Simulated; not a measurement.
# Ir3W: a trial structure relaxed

Where does this trial cell of Ir3W go when cell and atoms are let free?

Computed with an electronic-structure code (DFT PBE, scalar-relativistic, plane waves, PAW, unless a step's input says otherwise).

**1. The structure to begin with**

The structure is orthorhombic, space group Cmm2 (No. 35). Conventional cell: a = 4.308 Å, b = 5.830 Å, c = 5.714 Å, α = 90.00°, β = 90.00°, γ = 90.00°. Around Ir (site symmetry 2) lie 4 Ir at 2.15 to 2.25 Å. Ir (site symmetry mm2) has 4 Ir at 2.25 Å and 1 W at 2.42 Å as nearest neighbours. W (site symmetry mm2) has 5 Ir at 2.42 to 2.67 Å as nearest neighbours.

Structure file:

```cif
data_structure
_symmetry_space_group_name_H-M 'Cmm2'
_symmetry_Int_Tables_number 35
_cell_length_a 4.3082
_cell_length_b 5.8297
_cell_length_c 5.7138
_cell_angle_alpha 90.000
_cell_angle_beta 90.000
_cell_angle_gamma 90.000
_cell_volume 143.50
loop_
_atom_site_label
_atom_site_type_symbol
_atom_site_symmetry_multiplicity
_atom_site_Wyckoff_symbol
_atom_site_fract_x
_atom_site_fract_y
_atom_site_fract_z
_atom_site_occupancy
Ir1 Ir 4 c 0.25000 0.75000 0.26582 1
Ir2 Ir 2 a 0.00000 0.00000 0.03246 1
W1 W 2 a 0.00000 0.00000 0.60966 1
```

A structure generator made this guess: random cell by space group and Wyckoff sites (Cmm2, No. 35). Its size is a rough estimate.

**2. Probe: one point on a coarse mesh**

input.yaml

```yaml
crystal:
  lattice:
    - [2.15409082, -2.91485235, 0.0]
    - [2.15409082, 2.91485235, 0.0]
    - [0.0, 0.0, 5.71378417]
  atoms:
    - { symbol: Ir, position: [0.0, 0.5, 0.73417856] }
    - { symbol: Ir, position: [0.5, 0.0, 0.73417856] }
    - { symbol: Ir, position: [0.0, 0.0, 0.96753577] }
    - { symbol: W, position: [0.0, 0.0, 0.39033696] }
basis:
  ecutwfc: 420
kpoints:
  mp_grid: { grid: [6, 6, 4] }
hamiltonian:
  xc: pbe
scf:
  occupations: { method: gaussian, width: 0.1 }
  lower_state_search: "off"
output:
  forces: true
  stress: true
  eigenvalues: true
```

Started as:

```bash
$ dft run input.yaml --threads 4 --pin off --max-ram 8192MiB --backend cpu --events-out ev --progress --plain --runs-dir out
```

Standard output (excerpt; [...] marks lines left out):

```text
Warning: RAYON_NUM_THREADS=4 ignored (pool sized by the plan → 4); use --threads N
[...]
Pseudopotentials: kind: paw
Pseudopotential: Ir, paw, valence charge 17, recommended cutoff 420 eV (normal), Ir.paw
Pseudopotential: W, paw, valence charge 14, recommended cutoff 420 eV (normal), W.paw
Functional definition: PBE
[...]
Crystal: 4 atoms, lattice volume = 71.752 Å³
Basis set: ecut = 420 eV, 1393 PW (Γ), exchange–correlation on 50×50×80 points (8 copies of the dense FFT grid, shifted against one another)
Bands: 39, of which v1, the nominal top of the filled ones, is band 33 counted from 1 (32 counted from 0)
Symmetry: 4 space group operations
Space group: Cmm2 (ITA 35), of the structure as read, at distance tolerance 4.2e-5 Å
[...]
SCF converged after 8 iterations
Free energy (F): -46178.544651 eV
[...]
E sigma→0 (E₀):  -46178.531293 eV
Entropy (-TS):   -0.026716 eV (-6.679 meV/atom)
Fermi energy:    19.579960 eV
[...]
--- Forces (eV/Å), atoms counted from 1 ---
  atom   1  Ir     0.00000000    -0.00000000    -6.97564319
  atom   2  Ir     0.00000000     0.00000000    -6.97564319
  atom   3  Ir     0.00000000     0.00000000    15.77219912
  atom   4  W      0.00000000     0.00000000    -1.82080714
[...]
--- Stress (GPa, compression-positive) ---
      124.414109       0.000000       0.000000
        0.000000      60.533993       0.000000
        0.000000       0.000000      55.576855
  P = ⅓ Tr σ = 80.1750 GPa (801.750 kbar)
--- Band table (eV; the first three rows and the last of 39) ---
[...]
```

Wall time 2.4 s (4 threads of Intel Xeon Platinum 8259CL at 2.50GHz (Skylake/Cascade Lake), shared host); peak memory 0.43 GiB.

Read-out: pressure 80.2 GPa, largest force 15.77 eV/Å, gap on this mesh none (metal). A cheap, loose relaxation comes first.

**3. A loose first relaxation**

Changes to input.yaml since step 2:

```diff
@@ -23 +23,6 @@
   eigenvalues: true
+relax:
+  adjacent_minimum: "off"
+  f_tol: 0.04
+  max_steps: 70
+  cell: { stress_tol: 0.4 }
```

Started as:

```bash
$ dft run input.yaml --threads 4 --pin off --max-ram 8192MiB --backend cpu --events-out ev --progress --plain --runs-dir out
```

Standard output:

```text
Warning: RAYON_NUM_THREADS=4 ignored (pool sized by the plan → 4); use --threads N
Engine: dft, x86_64-unknown-linux-gnu
Pseudopotentials: kind: paw
Pseudopotential: Ir, paw, valence charge 17, recommended cutoff 420 eV (normal), Ir.paw
Pseudopotential: W, paw, valence charge 14, recommended cutoff 420 eV (normal), W.paw
Functional definition: PBE
  parameter kappa = 0.804
  parameter beta = 0.06672455060314922
  exchange = pbe_x(kappa = kappa, mu = beta*pi^2/3)
  correlation = pbe_c(beta = beta)
Crystal: 4 atoms, lattice volume = 71.752 Å³
Basis set: ecut = 420 eV, 1393 PW (Γ), exchange–correlation on 50×50×80 points (8 copies of the dense FFT grid, shifted against one another)
Bands: 39, of which v1, the nominal top of the filled ones, is band 33 counted from 1 (32 counted from 0)
Symmetry: 4 space group operations
Space group: Cmm2 (ITA 35), of the structure as read, at distance tolerance 4.2e-5 Å
k-points: 39 of 144 (time reversal used)
Non-local potential: Ir, projectors of the file, l = 0: 3, l = 1: 2, l = 2: 2, l = 3: 1
Non-local potential: W, projectors of the file, l = 0: 3, l = 1: 2, l = 2: 2, l = 3: 1
PAW form: soft (Blöchl's): semilocal exchange-correlation on the pseudo side does not see the compensation charge
PAW one-centre angular grid: Ir, 590 points (default); XC on 64 Gauss nodes
PAW one-centre angular grid: W, 590 points (default); XC on 64 Gauss nodes
Initial density: superposition of atomic densities (neutral atoms: chi_scale 0, normalization atom), corrected by the library's trained network
Initial wavefunctions: pseudopotential atomic-orbital guess
Functional: x = pbe(κ = 0.804, μ = 0.2195149727645171), c = pbe(β = 0.06672455060314922)
SCF iter   1: F=—  HF=-46178.574108 eV  |F-HF|=—  |Δ(HF+E_count)|=         —  Δρ=1.46e-2  dr2=1.73e-1  ethr=1.77e-3  ⟨swp⟩=6.1  Hψ=5626  notcnv=0
preconditioner: auto → LDOS  [metal: Δε(μ)=0.008 eV  Ē_g=6.302 eV  σ=0.100 eV  W_gap=0.05  n_scr=22 (ndim 8)  ℏωp=25.2 eV  f_vac=0.026  D(μ)=5.50/eV (n_scr^D=62)  β→1.0]
SCF iter   2: F=—  HF=-46178.554086 eV  |F-HF|=—  |Δ(HF+E_count)|=   2.00e-2  Δρ=6.59e-3  dr2=3.12e-2  ethr=2.67e-4  ⟨swp⟩=2.0  Hψ=2669  notcnv=0  defer=47
SCF iter   3: F=—  HF=-46178.546182 eV  |F-HF|=—  |Δ(HF+E_count)|=   7.90e-3  Δρ=2.74e-3  dr2=7.10e-3  ethr=4.80e-5  ⟨swp⟩=2.3  Hψ=2495  notcnv=0  defer=47
SCF iter   4: F=—  HF=-46178.544964 eV  |F-HF|=—  |Δ(HF+E_count)|=   1.22e-3  Δρ=1.01e-3  dr2=1.65e-3  ethr=1.09e-5  ⟨swp⟩=2.0  Hψ=2078  notcnv=0  defer=47
SCF iter   5: F=—  HF=-46178.544651 eV  |F-HF|=—  |Δ(HF+E_count)|=   3.12e-4  Δρ=2.68e-4  dr2=8.11e-5  ethr=2.53e-6  ⟨swp⟩=2.1  Hψ=1872  notcnv=0  defer=47
SCF iter   6: F=—  HF=-46178.544650 eV  |F-HF|=—  |Δ(HF+E_count)|=   6.82e-7  Δρ=5.73e-5  dr2=3.20e-6  ethr=1.25e-7  ⟨swp⟩=2.1  Hψ=2072  notcnv=0  defer=44
SCF iter   7: F=—  HF=-46178.544651 eV  |F-HF|=—  |Δ(HF+E_count)|=   2.24e-7  Δρ=1.87e-5  dr2=2.19e-7  ethr=4.92e-9  ⟨swp⟩=2.0  Hψ=2133  notcnv=0  defer=44
SCF iter   8: F=-46178.544651 eV  HF=-46178.544651 eV  |F-HF|=2.11e-8  |Δ(HF+E_count)|=   9.47e-8  Δρ=6.06e-6  dr2=5.07e-8  ethr=1.54e-10  ⟨swp⟩=9.6  Hψ=6331  notcnv=0
SCF 1 converged in 8 iterations: F = -46178.544651 eV  dr2 = 5.07e-8
relax step   1: F+E_penalty+E_count = -46178.54465072 eV  Δ(F+E_penalty+E_count) = +0.000e0 eV  max|allowed force component| = 1.577e1 eV/Å  Δτ_max = 0.0000 Å  P = +80.175 GPa  Ω = 71.752 Å³  (8 SCF iters, dr2 threshold 1.00e-7 eV, accepted)
Crystal: 4 atoms, lattice volume = 78.233 Å³
Basis set: ecut = 420 eV, 1537 PW (Γ), exchange–correlation on 50×50×80 points (8 copies of the dense FFT grid, shifted against one another)
Initial density: handed on by an earlier stage of this run
Initial wavefunctions: those handed on with the density
iter 1 solved again at ethr=1.12e-3 eV; its pass at ethr=3.10e-3 eV (dr2=7.25e-1 eV) is discarded
SCF iter   1: F=—  HF=-46183.375721 eV  |F-HF|=—  |Δ(HF+E_count)|=         —  Δρ=2.19e-2  dr2=7.26e-1  ethr=1.12e-3  ⟨swp⟩=1.0  Hψ=7244  notcnv=0
preconditioner: auto → LDOS  [metal: Δε(μ)=0.013 eV  Ē_g=5.424 eV  σ=0.100 eV  W_gap=0.07  n_scr=22 (ndim 8)  ℏωp=24.1 eV  f_vac=0.032  D(μ)=6.25/eV (n_scr^D=78)  β→1.0]
SCF iter   2: F=—  HF=-46183.364237 eV  |F-HF|=—  |Δ(HF+E_count)|=   1.15e-2  Δρ=1.22e-2  dr2=2.48e-1  ethr=1.12e-3  ⟨swp⟩=2.0  Hψ=2424  notcnv=0
SCF iter   3: F=—  HF=-46183.311376 eV  |F-HF|=—  |Δ(HF+E_count)|=   5.29e-2  Δρ=4.07e-3  dr2=3.77e-2  ethr=3.81e-4  ⟨swp⟩=2.0  Hψ=2764  notcnv=0  defer=36
SCF iter   4: F=—  HF=-46183.306258 eV  |F-HF|=—  |Δ(HF+E_count)|=   5.12e-3  Δρ=1.14e-3  dr2=2.32e-3  ethr=5.79e-5  ⟨swp⟩=2.2  Hψ=2078  notcnv=0  defer=36
SCF iter   5: F=—  HF=-46183.306043 eV  |F-HF|=—  |Δ(HF+E_count)|=   2.15e-4  Δρ=2.62e-4  dr2=1.05e-4  ethr=3.57e-6  ⟨swp⟩=1.8  Hψ=1839  notcnv=0  defer=36
SCF iter   6: F=—  HF=-46183.306014 eV  |F-HF|=—  |Δ(HF+E_count)|=   2.87e-5  Δρ=6.81e-5  dr2=5.10e-6  ethr=1.61e-7  ⟨swp⟩=2.1  Hψ=1946  notcnv=0  defer=36
SCF iter   7: F=—  HF=-46183.306014 eV  |F-HF|=—  |Δ(HF+E_count)|=   1.07e-7  Δρ=2.46e-5  dr2=5.59e-7  ethr=7.84e-9  ⟨swp⟩=2.0  Hψ=2117  notcnv=0  defer=36
SCF iter   8: F=-46183.306014 eV  HF=-46183.306014 eV  |F-HF|=2.71e-8  |Δ(HF+E_count)|=   1.02e-8  Δρ=8.32e-6  dr2=8.39e-8  ethr=6.15e-10  ⟨swp⟩=8.3  Hψ=5519  notcnv=0
SCF 2 converged in 8 iterations: F = -46183.306014 eV  dr2 = 8.39e-8
relax step   2: F+E_penalty+E_count = -46183.30601437 eV  Δ(F+E_penalty+E_count) = -4.761e0 eV  max|allowed force component| = 5.160e0 eV/Å  Δτ_max = 0.1489 Å  P = +29.755 GPa  Ω = 78.233 Å³  energy of the carried Pulay correction = -2.954e-3 eV  (8 SCF iters, dr2 threshold 4.00e-7 eV, accepted)
Crystal: 4 atoms, lattice volume = 80.014 Å³
Basis set: ecut = 420 eV, 1553 PW (Γ), exchange–correlation on 50×50×80 points (8 copies of the dense FFT grid, shifted against one another)
iter 1 solved again at ethr=5.26e-4 eV; its pass at ethr=3.10e-3 eV (dr2=3.42e-1 eV) is discarded
SCF iter   1: F=—  HF=-46185.213126 eV  |F-HF|=—  |Δ(HF+E_count)|=         —  Δρ=1.81e-2  dr2=3.44e-1  ethr=5.26e-4  ⟨swp⟩=1.0  Hψ=7251  notcnv=0
preconditioner: auto → LDOS  [metal: Δε(μ)=0.027 eV  Ē_g=5.208 eV  σ=0.100 eV  W_gap=0.15  n_scr=22 (ndim 8)  ℏωp=23.8 eV  f_vac=0.048  D(μ)=4.62/eV (n_scr^D=42)  β→1.0]
SCF iter   2: F=—  HF=-46185.219992 eV  |F-HF|=—  |Δ(HF+E_count)|=   6.87e-3  Δρ=1.19e-2  dr2=3.48e-1  ethr=5.26e-4  ⟨swp⟩=2.1  Hψ=2421  notcnv=0
SCF iter   3: F=—  HF=-46185.161623 eV  |F-HF|=—  |Δ(HF+E_count)|=   5.84e-2  Δρ=2.12e-3  dr2=5.67e-3  ethr=5.26e-4  ⟨swp⟩=2.0  Hψ=2431  notcnv=0  defer=2
SCF iter   4: F=—  HF=-46185.160697 eV  |F-HF|=—  |Δ(HF+E_count)|=   9.26e-4  Δρ=4.99e-4  dr2=2.21e-4  ethr=8.72e-6  ⟨swp⟩=2.0  Hψ=2430  notcnv=0  defer=2
SCF iter   5: F=—  HF=-46185.160668 eV  |F-HF|=—  |Δ(HF+E_count)|=   2.90e-5  Δρ=1.73e-4  dr2=2.96e-5  ethr=3.41e-7  ⟨swp⟩=2.0  Hψ=2255  notcnv=0  defer=2
SCF iter   6: F=—  HF=-46185.160670 eV  |F-HF|=—  |Δ(HF+E_count)|=   1.53e-6  Δρ=5.90e-5  dr2=3.70e-6  ethr=4.55e-8  ⟨swp⟩=2.0  Hψ=2221  notcnv=0  defer=2
SCF iter   7: F=—  HF=-46185.160672 eV  |F-HF|=—  |Δ(HF+E_count)|=   1.68e-6  Δρ=2.50e-5  dr2=7.50e-7  ethr=5.70e-9  ⟨swp⟩=2.0  Hψ=2076  notcnv=0  defer=2
SCF iter   8: F=-46185.160672 eV  HF=-46185.160672 eV  |F-HF|=6.42e-9  |Δ(HF+E_count)|=   9.29e-8  Δρ=6.31e-6  dr2=4.34e-8  ethr=6.15e-10  ⟨swp⟩=6.6  Hψ=5550  notcnv=0
SCF 3 converged in 8 iterations: F = -46185.160672 eV  dr2 = 4.34e-8
relax step   3: F+E_penalty+E_count = -46185.16067164 eV  Δ(F+E_penalty+E_count) = -1.855e0 eV  max|allowed force component| = 1.208e0 eV/Å  Δτ_max = 0.1054 Å  P = +15.531 GPa  Ω = 80.014 Å³  energy of the carried Pulay correction = -3.721e-3 eV  (8 SCF iters, dr2 threshold 4.00e-7 eV, accepted)
[... from here on, the SCF cycles and remarks between the steps are left out ...]
relax step   4: F+E_penalty+E_count = -46186.08100843 eV  Δ(F+E_penalty+E_count) = -9.203e-1 eV  max|allowed force component| = 3.491e-1 eV/Å  Δτ_max = 0.0714 Å  P = +5.986 GPa  Ω = 82.441 Å³  energy of the carried Pulay correction = -4.739e-3 eV  (7 SCF iters, dr2 threshold 4.00e-7 eV, accepted)
relax step   5: F+E_penalty+E_count = -46186.42872156 eV  Δ(F+E_penalty+E_count) = -3.477e-1 eV  max|allowed force component| = 7.420e-1 eV/Å  Δτ_max = 0.0347 Å  P = +2.361 GPa  Ω = 83.099 Å³  energy of the carried Pulay correction = -5.009e-3 eV  (7 SCF iters, dr2 threshold 4.00e-7 eV, accepted)
relax step   6: F+E_penalty+E_count = -46186.46880664 eV  Δ(F+E_penalty+E_count) = -4.009e-2 eV  max|allowed force component| = 4.958e-1 eV/Å  Δτ_max = 0.0148 Å  P = -0.360 GPa  Ω = 84.256 Å³  energy of the carried Pulay correction = -5.479e-3 eV  (6 SCF iters, dr2 threshold 4.00e-7 eV, accepted)
relax step   7: F+E_penalty+E_count = -46186.46645041 eV  Δ(F+E_penalty+E_count) = +2.356e-3 eV  max|allowed force component| = 3.693e-1 eV/Å  Δτ_max = 0.0210 Å  P = +1.783 GPa  Ω = 83.863 Å³  energy of the carried Pulay correction = -5.320e-3 eV  (7 SCF iters, dr2 threshold 4.00e-7 eV, rejected (line search))
relax step   8: F+E_penalty+E_count = -46186.47899979 eV  Δ(F+E_penalty+E_count) = -1.019e-2 eV  max|allowed force component| = 1.892e-1 eV/Å  Δτ_max = 0.0145 Å  P = -0.289 GPa  Ω = 84.273 Å³  energy of the carried Pulay correction = -5.486e-3 eV  (8 SCF iters, accepted)
relax step   9: F+E_penalty+E_count = -46186.48158443 eV  Δ(F+E_penalty+E_count) = -2.585e-3 eV  max|allowed force component| = 9.406e-3 eV/Å  Δτ_max = 0.0090 Å  P = +0.043 GPa  Ω = 84.078 Å³  energy of the carried Pulay correction = -5.408e-3 eV  (6 SCF iters, dr2 threshold 4.00e-7 eV, accepted)
relax step  10: F+E_penalty+E_count = -46186.60498834 eV  Δ(F+E_penalty+E_count) = -1.234e-1 eV  max|allowed force component| = 1.284e-2 eV/Å  Δτ_max = 0.0000 Å  P = +2.388 GPa  Ω = 84.078 Å³  stress off target by 6.09e0 GPa  SCF on the basis re-selected at this cell (its energy is not comparable with the rows above)  (7 SCF iters)
relax step  11: F+E_penalty+E_count = -46186.64179272 eV  Δ(F+E_penalty+E_count) = -3.680e-2 eV  max|allowed force component| = 6.326e-2 eV/Å  Δτ_max = 0.0120 Å  P = +1.181 GPa  Ω = 84.994 Å³  energy of the carried Pulay correction = -3.385e-4 eV  (6 SCF iters, dr2 threshold 4.00e-7 eV, accepted)
relax step  12: F+E_penalty+E_count = -46186.65935434 eV  Δ(F+E_penalty+E_count) = -1.756e-2 eV  max|allowed force component| = 2.743e-2 eV/Å  Δτ_max = 0.0170 Å  P = +0.140 GPa  Ω = 86.154 Å³  energy of the carried Pulay correction = -8.020e-4 eV  (6 SCF iters, dr2 threshold 4.00e-7 eV, accepted)
relax step  13: F+E_penalty+E_count = -46186.65978275 eV  Δ(F+E_penalty+E_count) = -4.284e-4 eV  max|allowed force component| = 1.151e-2 eV/Å  Δτ_max = 0.0032 Å  P = -0.008 GPa  Ω = 86.376 Å³  energy of the carried Pulay correction = -8.944e-4 eV  (5 SCF iters, dr2 threshold 4.00e-7 eV, accepted)
iter 1 solved again at ethr=8.21e-8 eV; its pass at ethr=3.10e-3 eV (dr2=5.34e-5 eV) is discarded
SCF iter   1: F=—  HF=-46186.659645 eV  |F-HF|=—  |Δ(HF+E_count)|=         —  Δρ=2.63e-4  dr2=2.70e-6  ethr=8.21e-8  ⟨swp⟩=4.1  Hψ=10078  notcnv=0
preconditioner: auto → LDOS  [metal: Δε(μ)=0.039 eV  Ē_g=4.961 eV  σ=0.100 eV  W_gap=0.21  n_scr=28 (ndim 8)  ℏωp=23.0 eV  f_vac=0.082  D(μ)=6.91/eV (n_scr^D=90)  β→1.0]
SCF iter   2: F=—  HF=-46186.660403 eV  |F-HF|=—  |Δ(HF+E_count)|=   7.58e-4  Δρ=2.49e-5  dr2=7.79e-7  ethr=4.15e-9  ⟨swp⟩=2.6  Hψ=2853  notcnv=0
SCF iter   3: F=—  HF=-46186.660402 eV  |F-HF|=—  |Δ(HF+E_count)|=   3.89e-7  Δρ=1.37e-5  dr2=2.97e-7  ethr=1.20e-9  ⟨swp⟩=2.0  Hψ=2424  notcnv=0
SCF iter   4: F=—  HF=-46186.660403 eV  |F-HF|=—  |Δ(HF+E_count)|=   2.27e-7  Δρ=4.14e-6  dr2=1.95e-8  ethr=4.57e-10  ⟨swp⟩=2.0  Hψ=2134  notcnv=0
SCF iter   5: F=-46186.660403 eV  HF=-46186.660403 eV  |F-HF|=2.62e-10  |Δ(HF+E_count)|=   1.09e-8  Δρ=1.22e-6  dr2=1.97e-9  ethr=3.94e-12  ⟨swp⟩=4.2  Hψ=6349  notcnv=0
SCF 14 converged in 5 iterations: F = -46186.660403 eV  dr2 = 1.97e-9
relax step  14: F+E_penalty+E_count = -46186.66040263 eV  Δ(F+E_penalty+E_count) = -6.199e-4 eV  max|allowed force component| = 1.223e-2 eV/Å  Δτ_max = 0.0000 Å  P = -0.030 GPa  Ω = 86.376 Å³  stress off target by 5.65e-2 GPa  SCF on the basis re-selected at this cell (its energy is not comparable with the rows above)  (5 SCF iters)
basis re-selected at this cell: Δ(F+E_penalty+E_count) = -6.199e-4 eV, ΔP = -0.022 GPa vs the last step (what re-selecting the basis moved, of the pressure what is left beyond the Pulay correction that the steps carried, after the strain that the cell walked since its last selection, with what the two solves' SCF thresholds leave and, on support functions, any second-order correction that the steps lacked; it is no measure of the basis error at this ecutwfc). This SCF's stress stands 5.65e-2 GPa from its target on what of the cell is left free (relax.cell.stress_tol is 4.00e-1 GPa) and its largest allowed force component is 1.22e-2 eV/Å (relax.f_tol is 4.00e-2 eV/Å): within both
SCF converged after 5 iterations
Free energy (F): -46186.660403 eV
Harris-Foulkes:  -46186.660403 eV  (|F-HF|=2.62e-10)
Internal energy: -46186.625823 eV  (E = F + TS)
E sigma→0 (E₀):  -46186.643113 eV
Entropy (-TS):   -0.034580 eV (-8.645 meV/atom)
Fermi energy:    14.889412 eV
--- Per-component energies (eV) ---
  E_band       = -940.084555
  E_kinetic    = 2311.365820
  E_local      = -7448.971244  (includes V_loc(G=0)·N_el)
  E_nonlocal   = 225.134839
  E_hartree    = 2962.638110
  E_xc         = -1064.311892
  E_vxc        = -1130.121405  (∫ρ·V_xc dr)
  E_paw        = -36234.250636  (= ΣΔE_a)
  E_vpaw       = -822.769058  (= ΣTr[D̂ρ^β])
  E_aug_tail   = 0.000125  (compensation charges beyond the density's cutoff)
  E_ewald      = -6938.230945
  E_smearing   = -0.034580  (= −TS)
  E_closure    = -0.000000  (closes the sum)
  Σ components = -46186.660403   (vs F -46186.660403, Δ=0.00e0)
--- Forces (eV/Å), atoms counted from 1 ---
  atom   1  Ir     0.00000000     0.00000000    -0.00044092
  atom   2  Ir     0.00000000     0.00000000    -0.00044092
  atom   3  Ir     0.00000000     0.00000000     0.01222954
  atom   4  W      0.00000000     0.00000000    -0.01136454
  max |Σ_I F_I| component: 1.69e-5 eV/Å
--- Stress (GPa, compression-positive) ---
       -0.012342       0.000000       0.000000
        0.000000      -0.021404       0.000000
        0.000000       0.000000      -0.056491
  P = ⅓ Tr σ = -0.0301 GPa (-0.301 kbar)
--- Band table (eV; the first three rows and the last of 39) ---
  k-point 0: bands = ["-77.1236", "-77.0815", "-76.5690", "-59.4273", "-34.2508", "-34.2507", "-34.0898", "-33.9486", "-33.7983", "-33.7982", "-33.7228", "-33.3469", "-33.3468", "-23.6924", "-23.6924", "-23.6134", "6.0767", "8.9685", "9.4464", "10.2884", "10.3452", "10.3455", "10.7110", "12.0094", "12.0094", "12.4464", "13.4457", "13.4569", "13.8943", "13.8948", "14.1282", "15.1155", "15.8419", "15.9043", "16.8334", "17.0117", "18.6411", "18.6412", "18.7353"]
  k-point 1: bands = ["-77.1236", "-77.0815", "-76.5690", "-59.4273", "-34.2506", "-34.2504", "-34.1001", "-33.9485", "-33.7983", "-33.7982", "-33.7108", "-33.3472", "-33.3472", "-23.6922", "-23.6922", "-23.6182", "6.3997", "9.1554", "9.4579", "10.0278", "10.0282", "10.3198", "10.8894", "11.5741", "12.5698", "12.7341", "12.7342", "13.0399", "13.9262", "13.9268", "14.0079", "15.1204", "15.9801", "16.8781", "17.0117", "17.0185", "17.0185", "17.0864", "19.4728"]
  k-point 2: bands = ["-77.1236", "-77.0815", "-76.5690", "-59.4273", "-34.2503", "-34.2502", "-34.1099", "-33.9485", "-33.7983", "-33.7982", "-33.6994", "-33.3475", "-33.3475", "-23.6920", "-23.6920", "-23.6231", "6.8087", "9.3910", "9.4694", "9.8119", "9.8122", "10.4388", "10.6743", "11.1380", "11.8359", "12.5891", "13.4672", "13.4676", "13.9016", "14.1976", "14.1977", "15.1236", "15.6785", "15.6785", "16.1046", "17.0117", "17.3033", "17.5741", "20.3482"]
  k-point 38: bands = ["-77.1020", "-77.1020", "-76.5696", "-59.4273", "-34.4209", "-34.1059", "-34.0235", "-34.0234", "-33.9147", "-33.7314", "-33.6823", "-33.3411", "-33.3411", "-23.7090", "-23.7090", "-23.5939", "9.0102", "9.0107", "9.2763", "10.1158", "11.7250", "11.7252", "11.9676", "12.4497", "12.4502", "12.4640", "12.8079", "12.9403", "13.1128", "13.1134", "14.6332", "14.8120", "15.0744", "15.8073", "16.7152", "16.7157", "17.6888", "17.6896", "17.7753"]
--- Relaxed structure (12 steps of the walk, 11 accepted, 2 SCFs on fresh bases) ---
  F+E_penalty+E_count = -46186.66040263 eV   max|allowed force component| = 1.223e-2 eV/Å   (the final SCF, on the basis selected at the relaxed cell)
  cell:  # Å, volume = 86.3758 Å³
    - [2.7300937519193833, -2.7302392229586028, 0.0]
    - [2.7300937519193833, 2.7302392229586028, 0.0]
    - [0.0, 0.0, 5.794073307091441]
  atoms:
    - { symbol: Ir, position: [0.0, 0.5, 0.6963381376986457] }
    - { symbol: Ir, position: [0.5, 0.0, 0.6963381376986457] }
    - { symbol: Ir, position: [1.2070154228546945e-36, -8.577653459585568e-37, 1.0132514108284143] }
    - { symbol: W, position: [1.2070154228546945e-36, -8.577653459585568e-37, 0.42030216377429347] }
```

It took 38 s on 4 threads of Intel Xeon Platinum 8259CL at 2.50GHz (Skylake/Cascade Lake), shared host; peak memory 0.5 GiB.

The steps of the relaxation:

```csv
step,energy from step 1 (eV/cell),largest force component (eV/Å),pressure (GPa),volume (Å³)
1,0.0000,15.7722,80.17,71.75
2,-4.7614,5.1595,29.76,78.23
3,-6.6160,1.2078,15.53,80.01
4,-7.5364,0.3491,5.99,82.44
5,-7.8841,0.7420,2.36,83.10
6,-7.9242,0.4958,-0.36,84.26
7,-7.9218,0.3693,1.78,83.86
8,-7.9343,0.1892,-0.29,84.27
9,-7.9369,0.0094,0.04,84.08
10,-8.0603,0.0128,2.39,84.08
11,-8.0971,0.0633,1.18,84.99
12,-8.1147,0.0274,0.14,86.15
13,-8.1151,0.0115,-0.01,86.38
14,-8.1158,0.0122,-0.03,86.38
```

Step 1 is the start. Steps 10, 14 each repeat the geometry before them on a plane-wave basis chosen anew, so the energy can jump there without any move. Step 7 was tried and not accepted.

Lengths and angles in the start's conventional setting:

|  | before | after | change |
| --- | --- | --- | --- |
| a (Å) | 4.308 | 5.460 | +26.7 % |
| b (Å) | 5.830 | 5.460 | -6.3 % |
| c (Å) | 5.714 | 5.794 | +1.4 % |
| volume (Å³/atom) | 17.94 | 21.59 | +20.4 % |
| shortest distance (Å) | 2.154 | 2.358 | +9.5 % |
| space group (0.01 Å) | Cmm2 | P4mm | changed |

(Part 1 of 3 ends here.)
